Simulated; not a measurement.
# SiAs4: the cost of one run

Program: an electronic-structure code. Level of theory: DFT PBE, scalar-relativistic, plane waves, PAW. These are calculated values, not measurements.

1 further run of the same task is left out (it didn't finish). Runs told in other sessions of the task aren't counted.

### Step 1. Starting point

It takes space group Im-3m (No. 229, cubic). Conventional cell: a = 5.981 Å, b = 5.981 Å, c = 5.981 Å, α = 90.00°, β = 90.00°, γ = 90.00°. Si (site symmetry m-3m) is surrounded by 8 As at 2.59 Å. As (site symmetry -3m) is surrounded by 2 Si at 2.59 Å.

As a file:

```
CELL_PARAMETERS angstrom
-2.99038 2.99038 2.99038
2.99038 -2.99038 2.99038
2.99038 2.99038 -2.99038
ATOMIC_POSITIONS crystal
Si 0.00000 0.00000 0.00000
As 0.50000 0.50000 0.50000
As 0.50000 0.00000 0.00000
As 0.00000 0.00000 0.50000
As 0.00000 0.50000 0.00000
```

It is the end of an earlier relaxation with the same method, from a database cell with other species swapped in; it needn't be the stable form of this composition. At a tolerance of 0.05 Å it has space group Im-3m (No. 229); it has 21.39 Å³/atom, an uncorrected energy of +0.46 eV/atom over the elements.

### Step 2. Bands, states and charges

Contents of input.yaml:

```yaml
crystal:
  lattice:
    - [-2.9903837863, 2.9903837863, 2.9903837863]
    - [2.9903837863, -2.9903837863, 2.9903837863]
    - [2.9903837863, 2.9903837863, -2.9903837863]
  atoms:
    - { symbol: Si, position: [0.0, 0.0, 0.0] }
    - { symbol: As, position: [0.5, 0.5, 0.5] }
    - { symbol: As, position: [0.5, 0.0, 0.0] }
    - { symbol: As, position: [0.0, 0.0, 0.5] }
    - { symbol: As, position: [0.0, 0.5, 0.0] }
basis:
  ecutwfc: 420
kpoints:
  mp_grid: { grid: [10, 10, 10] }
  band_path:
    path:
      - [[0.0, 0.0, 0.0], [0.5, -0.5, 0.5], [0.0, 0.0, 0.5], [0.0, 0.0, 0.0], [0.25, 0.25, 0.25], [0.5, -0.5, 0.5]]
      - [[0.25, 0.25, 0.25], [0.0, 0.0, 0.5]]
    npoints: 14
hamiltonian:
  xc: pbe
scf:
  occupations: { method: gaussian, width: 0.1 }
  n_extra_bands: 12
output:
  forces: true
  stress: true
  eigenvalues: true
  populations: true
  dos: { projected: true, de: 0.02, nscf_kmesh: { grid: [12, 12, 12] } }
  bader: true
  write_density: true
  write_potential: true
  elf: true
  volumetric_format: npy
```

Started as:

```console
dft run input.yaml --threads 1 --pin off --max-ram 2560MiB --backend cpu --events-out ev --progress --plain --runs-dir out
```

**Question.** How long does this run take on 1 thread of Intel Xeon at 2.50GHz (Skylake/Cascade Lake), shared host, and how much memory does it need?

About 94 s, with a peak of 0.54 GiB.
